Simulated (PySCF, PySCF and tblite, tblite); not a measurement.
# C₇H₁₄: conformers and averaged spectra, part 3 of 3

PySCF and tblite. Atoms count from 0. Earlier steps stand in the parts before.

### 10 Shieldings, conformer 2: HF/pcSseg-1 in acetone

What the job is given:

```
{"job": {"xc": "HF", "basis": "pcSseg-1", "solvent": "acetone", "grid": 3, "kind": "nmr", "pop": false}, "charge": 0, "multiplicity": 1}
C      1.688268     0.511882    -1.043119
C      1.147918     0.184592     0.347761
C      0.585999    -1.238975     0.427989
C     -0.726767    -1.390906    -0.335480
C     -1.759797    -0.390132     0.171723
C     -1.229024     1.033601     0.040789
C      0.083593     1.188524     0.803916
H      2.115786     1.512503    -1.053895
H      2.467845    -0.195457    -1.318742
H      0.908519     0.467966    -1.797447
H      1.991734     0.251273     1.046318
H      0.410382    -1.486022     1.478293
H      1.323526    -1.945771     0.040678
H     -0.557776    -1.232249    -1.401852
H     -1.103417    -2.408819    -0.210359
H     -2.690262    -0.495676    -0.390841
H     -1.978748    -0.598605     1.221926
H     -1.963110     1.740754     0.434113
H     -1.077205     1.270715    -1.013515
H      0.463898     2.205477     0.682946
H     -0.110283     1.032267     1.868328
```

The program printed:

```text
final grid: 236144 points
cycle   1  E = -273.1166741168  dE =  1.648e+00  |g| = 4.370e-01  |ddm| = 3.747e+00
cycle   2  E = -273.1840012864  dE = -6.733e-02  |g| = 1.218e-01  |ddm| = 4.493e-01
cycle   3  E = -273.1887885503  dE = -4.787e-03  |g| = 4.898e-02  |ddm| = 1.629e-01
cycle   4  E = -273.1894369408  dE = -6.484e-04  |g| = 5.465e-03  |ddm| = 5.005e-02
cycle   5  E = -273.1894461643  dE = -9.223e-06  |g| = 9.171e-04  |ddm| = 6.548e-03
cycle   6  E = -273.1894466442  dE = -4.800e-07  |g| = 2.006e-04  |ddm| = 2.101e-03
cycle   7  E = -273.1894466633  dE = -1.911e-08  |g| = 6.700e-05  |ddm| = 4.061e-04
cycle   8  E = -273.1894466653  dE = -1.950e-09  |g| = 1.109e-05  |ddm| = 1.336e-04
cycle   9  E = -273.1894466654  dE = -6.060e-11  |g| = 1.931e-06  |ddm| = 2.684e-05
converged SCF energy = -273.1894466654

GIAO shielding tensors (ppm)
atom      isotropic    diamagn.    paramagn.     s11        s22        s33       span
  0 C      175.182     245.509     -70.326    153.485    178.979    193.083     39.598
  1 C      166.976     243.056     -76.079    164.630    165.869    170.429      5.799
  2 C      162.554     244.794     -82.240    155.692    162.034    169.936     14.243
  3 C      172.325     244.293     -71.968    165.195    171.799    179.981     14.786
  4 C      166.494     244.615     -78.121    163.500    166.218    169.763      6.263
  5 C      172.326     244.286     -71.960    165.214    171.785    179.979     14.765
  6 C      162.576     244.785     -82.209    155.705    162.054    169.968     14.263
  7 H       31.263      30.079       1.184     26.443     28.527     38.821     12.378
  8 H       31.266      30.083       1.183     26.444     28.533     38.821     12.377
  9 H       30.691      30.586       0.105     26.084     31.064     34.926      8.842
 10 H       30.623      32.076      -1.453     26.372     27.600     37.896     11.524
 11 H       30.801      31.523      -0.722     26.842     28.404     37.156     10.313
 12 H       30.833      31.357      -0.524     26.134     28.673     37.692     11.558
 13 H       30.816      30.795       0.021     27.025     29.423     36.000      8.975
 14 H       30.833      30.076       0.757     25.402     28.200     38.897     13.494
 15 H       30.597      29.769       0.828     25.515     27.977     38.299     12.784
 16 H       31.068      30.610       0.458     27.341     28.522     37.342     10.001
 17 H       30.833      30.073       0.760     25.403     28.200     38.896     13.492
 18 H       30.816      30.792       0.024     27.028     29.415     36.005      8.977
 19 H       30.834      31.354      -0.520     26.135     28.675     37.692     11.557
 20 H       30.801      31.521      -0.719     26.837     28.407     37.160     10.323
```

Wall time 17 s (1 thread of Arm Neoverse V1, shared host); peak memory 1 GiB.

In short: HOMO -11.31 eV, LUMO 4.39 eV; dipole 0.03 D.

### 11 Single-point energy, conformer 2: revPBE/cc-pVDZ in acetone

The job, as its differences from that of step 10:

```diff
@@ -1,2 +1,2 @@
-{"job": {"xc": "HF", "basis": "pcSseg-1", "solvent": "acetone", "grid": 3, "kind": "nmr", "pop": false}, "charge": 0, "multiplicity": 1}
+{"job": {"xc": "revPBE", "basis": "cc-pVDZ", "solvent": "acetone", "kind": "sp"}, "charge": 0, "multiplicity": 1}
 C      1.688268     0.511882    -1.043119
```

The program printed:

```text
coarse grid: 16288 points
cycle   1  E = -274.9639769045  dE =  4.485e-01  |g| = 6.317e-01  |ddm| = 8.602e+00
cycle   2  E = -274.7835598253  dE =  1.804e-01  |g| = 1.043e+00  |ddm| = 3.272e+00
cycle   3  E = -275.0817605915  dE = -2.982e-01  |g| = 8.780e-02  |ddm| = 1.868e+00
cycle   4  E = -275.0835462835  dE = -1.786e-03  |g| = 2.403e-02  |ddm| = 1.539e-01
cycle   5  E = -275.0836659496  dE = -1.197e-04  |g| = 9.468e-03  |ddm| = 5.180e-02
cycle   6  E = -275.0836882705  dE = -2.232e-05  |g| = 8.775e-04  |ddm| = 1.601e-02
cycle   7  E = -275.0836884325  dE = -1.619e-07  |g| = 4.520e-04  |ddm| = 2.185e-03
final grid: 153664 points
cycle   8  E = -275.1021724071  dE = -5.484e-05  |g| = 1.825e-02  |ddm| = 1.203e-01
cycle   9  E = -275.1020243557  dE =  1.481e-04  |g| = 2.979e-02  |ddm| = 8.368e-02
cycle  10  E = -275.1022608869  dE = -2.365e-04  |g| = 1.781e-03  |ddm| = 5.122e-02
cycle  11  E = -275.1022616472  dE = -7.603e-07  |g| = 4.160e-04  |ddm| = 3.081e-03
cycle  12  E = -275.1022616887  dE = -4.158e-08  |g| = 6.775e-05  |ddm| = 7.539e-04
cycle  13  E = -275.1022616900  dE = -1.241e-09  |g| = 1.292e-05  |ddm| = 1.423e-04
cycle  14  E = -275.1022616900  dE = -3.695e-11  |g| = 5.680e-06  |ddm| = 2.965e-05
converged SCF energy = -275.1022616900
```

Run time: 15 s. Hardware: 1 thread of Arm Neoverse V1, shared host; peak memory 0.73 GiB.

In short: HOMO -6.59 eV, LUMO 1.13 eV; dipole 0.03 D.

### 12 Boltzmann average: properties at HF/pcSseg-1 in acetone

What the job is given:

```
{"job": {"study": "conf", "smiles": "CC1CCCCC1", "search": {"seed": 5758, "n_embed": 60, "ff_keep": 14, "window": 3.0, "nmax": 7, "temps": [220, 260, 298.15, 340, 380], "t_ref": 298.15, "order": 0.002}, "level": {"nmr": {"xc": "HF", "basis": "pcSseg-1", "solvent": "acetone", "grid": 3}, "sp": {"xc": "revPBE", "basis": "cc-pVDZ", "solvent": "acetone"}, "change": "HF/pcSseg-1; solvent acetone; energies revPBE/cc-pVDZ; grid level 3", "top": 4}, "kind": "conf"}, "charge": 0, "multiplicity": 1}
C      2.371219    -0.004944     0.433911
C      1.005537    -0.035942    -0.246436
C      0.236821     1.259890     0.015293
C     -1.132278     1.230710    -0.657386
C     -1.943297     0.036338    -0.165302
C     -1.187254    -1.260989    -0.433161
C      0.182083    -1.229651     0.238947
H      2.256177     0.094327     1.511549
H      2.921435    -0.921409     0.231589
H      2.960006     0.836037     0.073893
H      1.156397    -0.136452    -1.327628
H      0.813339     2.110656    -0.355288
H      0.108027     1.388614     1.092813
H     -1.668797     2.158645    -0.447321
H     -1.002660     1.157530    -1.739916
H     -2.120387     0.136925     0.908107
H     -2.914611     0.012783    -0.664158
H     -1.059292    -1.387883    -1.510889
H     -1.762878    -2.112228    -0.062909
H      0.052115    -1.158816     1.321682
H      0.719380    -2.157199     0.027888
```

The program printed:

```text
conformer  sym    E(xTB)   E(DFT)   G(298.15 K)  weight  dipole/D
    1     Cs      0.000    0.000    0.000   0.9435    0.100
    2     Cs      1.513    1.473    1.667   0.0566    0.026

mean shielding (ppm) by class
class atoms           220 K      260 K   298.15 K      340 K      380 K
  0 C  0            169.631    169.723    169.823    169.938    170.046
  1 C  1            162.315    162.393    162.477    162.573    162.664
  2 C  2,6          159.301    159.356    159.414    159.482    159.546
  3 C  3,5          166.661    166.756    166.858    166.974    167.086
  4 C  4            166.634    166.632    166.629    166.626    166.624
  5 H  7,8,9         31.185     31.183     31.181     31.179     31.176
  6 H  10            31.211     31.201     31.191     31.178     31.167
  7 H  11,20         30.682     30.684     30.686     30.689     30.691
  8 H  12,19         31.407     31.398     31.387     31.376     31.364
  9 H  13,18         30.576      30.58     30.585     30.589     30.594
 10 H  14,17         31.018     31.015     31.012     31.008     31.004
 11 H  15            31.118     31.109       31.1     31.089     31.079
 12 H  16            30.606     30.613     30.622     30.631      30.64
```

Against the first level, at 298 K (shifts, ppm; largest changes first):

```
   atoms  CAM-B3LYP/pcSseg-1 in chloroform  HF/pcSseg-1 in acetone  change
      C1                              37.6                    31.7    -5.8
  C2, C6                              39.7                    34.8    -4.9
  C3, C5                              31.0                    27.4    -3.6
      C4                              31.1                    27.6    -3.5
      C0                              25.6                    24.4    -1.2
     H10                              1.17                    0.94   -0.23
H11, H20                              1.66                    1.45   -0.21
H13, H18                              1.73                    1.55   -0.18
     H16                              1.66                    1.51   -0.15
H14, H17                              1.25                    1.12   -0.13
```

Weights: from CAM-B3LYP/pcSseg-1 in chloroform energies 1: 95 %, 2: 5 %; from revPBE/cc-pVDZ in acetone energies 1: 94 %, 2: 6 % (with a dispersion term where the level has one and the same thermal terms, so they don't follow from the SCF energies alone).

### 13 What came out

The summary covers parts 1 to 3.

```
                                              quantity                                                value
                                            conformers  2; the first in weight is no. 1 (Cs), 95 % at 298 K
                               root-mean-square dipole                                               0.10 D
averaged 13C shifts (CAM-B3LYP/pcSseg-1 in chloroform)                     39.7, 37.6, 31.1, 31.0, 25.6 ppm
 averaged 1H shifts (CAM-B3LYP/pcSseg-1 in chloroform)   1.73, 1.66, 1.66, 1.25, 1.17, 1.14, 0.95, 0.85 ppm
```

**Reading.** At 298 K conformer 1 holds 95 % of the ensemble (98 % at 220 K, 91 % at 380 K). Among conformers over 5 %, C3, C5 differ by 6.8 ppm, while the average moves by 0.5 ppm from 220 to 380 K. Among vicinal couplings, H11–H13 differs most between the conformers listed (3.7 for no. 1, 13.3 for no. 2; average 4.2 Hz). Going from CAM-B3LYP/pcSseg-1 in chloroform to HF/pcSseg-1 in acetone moves C1 most, by 5.8 ppm; the energies behind both averages, dispersion terms included where typed, rank the same conformer first.
